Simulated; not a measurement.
# SnTe2: the cost of one run

Program: an electronic-structure code. Level of theory: DFT r2SCAN, scalar-relativistic, plane waves, PAW. These are calculated values, not measurements.

1 further run of the same task is left out (set aside as unsound or not needed). Runs told in other sessions of the task aren't counted.

## 1. Starting point

Symmetry: Ama2, No. 40, orthorhombic system. Conventional cell: a = 8.291 Å, b = 8.793 Å, c = 4.977 Å, α = 90.00°, β = 90.00°, γ = 90.00°. Si (site symmetry 1) has 4 O at 1.61 Å in its first shell of neighbours. O (site symmetry 2) is surrounded by 2 Si at 1.61 Å. Around O (site symmetry 1) lie 2 Si at 1.61 Å. O (site symmetry m) is surrounded by 2 Si at 1.61 Å.

As a file:

```cif
data_structure
_symmetry_space_group_name_H-M 'P 1'
_symmetry_Int_Tables_number 1
_cell_length_a 8.2914
_cell_length_b 5.0522
_cell_length_c 5.0522
_cell_angle_alpha 120.978
_cell_angle_beta 90.000
_cell_angle_gamma 90.000
_cell_volume 181.45
loop_
_atom_site_label
_atom_site_type_symbol
_atom_site_fract_x
_atom_site_fract_y
_atom_site_fract_z
_atom_site_occupancy
Si1 Si 0.93733 0.66901 0.33997 1
Si2 Si 0.43733 0.33997 0.66901 1
Si3 Si 0.56267 0.66901 0.33997 1
Si4 Si 0.06267 0.33997 0.66901 1
O1 O 0.00000 0.60311 0.60311 1
O2 O 0.54209 0.03148 0.46370 1
O3 O 0.25000 0.26256 0.57687 1
O4 O 0.45791 0.46370 0.03148 1
O5 O 0.75000 0.57687 0.26256 1
O6 O 0.04209 0.46370 0.03148 1
O7 O 0.50000 0.60311 0.60311 1
O8 O 0.95791 0.03148 0.46370 1
```

It goes back to an entry of the Materials Project, which need not be the stable form.

This cell was relaxed beforehand with the same method: volume 15.12 Å³/atom, gap on the mesh 6.41 eV.

## 2. The substitution O → Te, Si → Sn

SnTe2 starts from the relaxed positions of SiO2, with all lengths scaled by 1.413, a guess from tabulated radii.

## 3. Quick check of gap, pressure and forces (SnTe2)

input.yaml reads:

```yaml
crystal:
  lattice:
    - [11.7177272727, 0.0, 0.0]
    - [0.0, 6.2136135886, 3.5171016753]
    - [0.0, -6.2136135886, 3.5171016753]
  atoms:
    - { symbol: Sn, position: [0.9373349773, 0.6690136439, 0.3399749522] }
    - { symbol: Sn, position: [0.4373349773, 0.3399749522, 0.6690136439] }
    - { symbol: Sn, position: [0.5626650227, 0.6690136439, 0.3399749522] }
    - { symbol: Sn, position: [0.0626650227, 0.3399749522, 0.6690136439] }
    - { symbol: Te, position: [0.0, 0.603111158, 0.603111158] }
    - { symbol: Te, position: [0.5420867247, 0.031483917, 0.4637044345] }
    - { symbol: Te, position: [0.25, 0.2625559065, 0.5768728723] }
    - { symbol: Te, position: [0.4579132753, 0.4637044345, 0.031483917] }
    - { symbol: Te, position: [0.75, 0.5768728723, 0.2625559065] }
    - { symbol: Te, position: [0.0420867247, 0.4637044345, 0.031483917] }
    - { symbol: Te, position: [0.5, 0.603111158, 0.603111158] }
    - { symbol: Te, position: [0.9579132753, 0.031483917, 0.4637044345] }
basis:
  ecutwfc: 500
kpoints:
  mp_grid: { grid: [2, 4, 4] }
hamiltonian:
  xc: r2scan
scf:
  occupations: { method: gaussian, width: 0.1 }
output:
  forces: true
  stress: true
  eigenvalues: true
```

Started as:

```bash
dft run input.yaml --threads 2 --pin off --max-ram 5120MiB --backend cpu --events-out ev --progress --plain --runs-dir out
```

Q: Estimate wall time and peak memory on 2 threads of Intel Xeon Platinum 8259CL at 2.50GHz (Skylake/Cascade Lake), shared host.

About 67 s, with a peak of 2.2 GiB.
